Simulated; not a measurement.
# BeNbCl5: from a guess to a relaxed structure

The task: take a trial cell of BeNbCl5 to zero force and stress.

Method: DFT PBE, scalar-relativistic, plane waves, PAW.

1 further run of the same task is left out (set aside as unsound or not needed).

**1. The starting structure**

Symmetry: Cmmm, No. 65, orthorhombic system. Conventional cell: a = 5.360 Å, b = 6.974 Å, c = 8.695 Å, α = 90.00°, β = 90.00°, γ = 90.00°. Around Be (site symmetry mmm) lie 4 Cl at 2.42 Å and 2 Nb at 2.68 Å. Nb (site symmetry mmm) is surrounded by 4 Cl at 2.58 Å and 2 Be at 2.68 Å. Cl (site symmetry m) is surrounded by 2 Cl at 2.39 to 2.69 Å and 1 Be at 2.42 Å and 1 Nb at 2.58 Å. Cl (site symmetry mmm) is surrounded by 4 Cl at 2.69 Å.

Coordinates:

```
Be Nb Cl
1.0
     2.68017   -3.48703    0.00000
     2.68017    3.48703    0.00000
     0.00000    0.00000    8.69496
Be Nb Cl
1 1 5
Direct
  0.50000 0.50000 0.50000
  0.00000 0.00000 0.50000
  0.27711 0.27711 0.74215
  0.72289 0.72289 0.74215
  0.72289 0.72289 0.25785
  0.27711 0.27711 0.25785
  0.00000 0.00000 0.00000
```

A structure generator made this guess: random cell by space group and Wyckoff sites (Cmmm, No. 65). Its size is a rough estimate.

**2. The guess as it stands, on a coarse mesh**

input.yaml reads:

```yaml
crystal:
  lattice:
    - [2.68016501, -3.48703307, 0.0]
    - [2.68016501, 3.48703307, 0.0]
    - [0.0, 0.0, 8.69495935]
  atoms:
    - { symbol: Be, position: [0.5, 0.5, 0.5] }
    - { symbol: Nb, position: [0.0, 0.0, 0.5] }
    - { symbol: Cl, position: [0.27711281, 0.27711281, 0.74214849] }
    - { symbol: Cl, position: [0.72288719, 0.72288719, 0.74214849] }
    - { symbol: Cl, position: [0.72288719, 0.72288719, 0.25785151] }
    - { symbol: Cl, position: [0.27711281, 0.27711281, 0.25785151] }
    - { symbol: Cl, position: [0.0, 0.0, 0.0] }
basis:
  ecutwfc: 420
kpoints:
  mp_grid: { grid: [4, 4, 2] }
hamiltonian:
  xc: pbe
scf:
  occupations: { method: gaussian, width: 0.1 }
  lower_state_search: "off"
output:
  forces: true
  stress: true
  eigenvalues: true
```

The run is started by

```
$ dft run input.yaml --threads 1 --pin off --max-ram 2560MiB --backend cpu --events-out ev --progress --plain --runs-dir out
```

Output, shortened:

```text
Warning: RAYON_NUM_THREADS=1 ignored (pool sized by the plan → 1); use --threads N
[...]
Pseudopotentials: kind: paw
Pseudopotential: Be, paw, valence charge 2, recommended cutoff 420 eV (normal), Be.paw
Pseudopotential: Nb, paw, valence charge 13, recommended cutoff 420 eV (normal), Nb.paw
Pseudopotential: Cl, paw, valence charge 7, recommended cutoff 420 eV (normal), Cl.paw
Functional definition: PBE
[...]
Crystal: 7 atoms, lattice volume = 162.523 Å³
Basis set: ecut = 420 eV, 3195 PW (Γ), exchange–correlation on 60×60×120 points (8 copies of the dense FFT grid, shifted against one another)
Bands: 32, of which v1, the nominal top of the filled ones, is band 25 counted from 1 (24 counted from 0)
Symmetry: 8 space group operations
[...]
Free energy (F): -10041.147326 eV
[...]
E sigma→0 (E₀):  -10041.131142 eV
Entropy (-TS):   -0.032368 eV (-4.624 meV/atom)
Fermi energy:    4.702604 eV
[...]
--- Forces (eV/Å), atoms counted from 1 ---
  atom   1  Be     0.00000000     0.00000000     0.00000000
  atom   2  Nb     0.00000000    -0.00000000     0.00000000
  atom   3  Cl    -2.61335458    -0.00000000    -1.95121799
  atom   4  Cl     2.61335458     0.00000000    -1.95121799
  atom   5  Cl     2.61335458     0.00000000     1.95121799
  atom   6  Cl    -2.61335458    -0.00000000     1.95121799
  atom   7  Cl     0.00000000    -0.00000000     0.00000000
[...]
--- Stress (GPa, compression-positive) ---
       12.441452       0.000000       0.000000
        0.000000      -1.646390      -0.000000
        0.000000      -0.000000      -9.027225
  P = ⅓ Tr σ = 0.5893 GPa (5.893 kbar)
--- Band table (eV; the first three rows and the last of 14) ---
[...]
```

It took 1.7 s on 1 thread of AMD EPYC 9R45 (Zen 5), shared host; peak memory 0.43 GiB.

The probe gives pressure 0.6 GPa, largest force 3.26 eV/Å, gap on this mesh none (metal). A cheap, loose relaxation comes first.

(Part 1 of 4 ends here.)
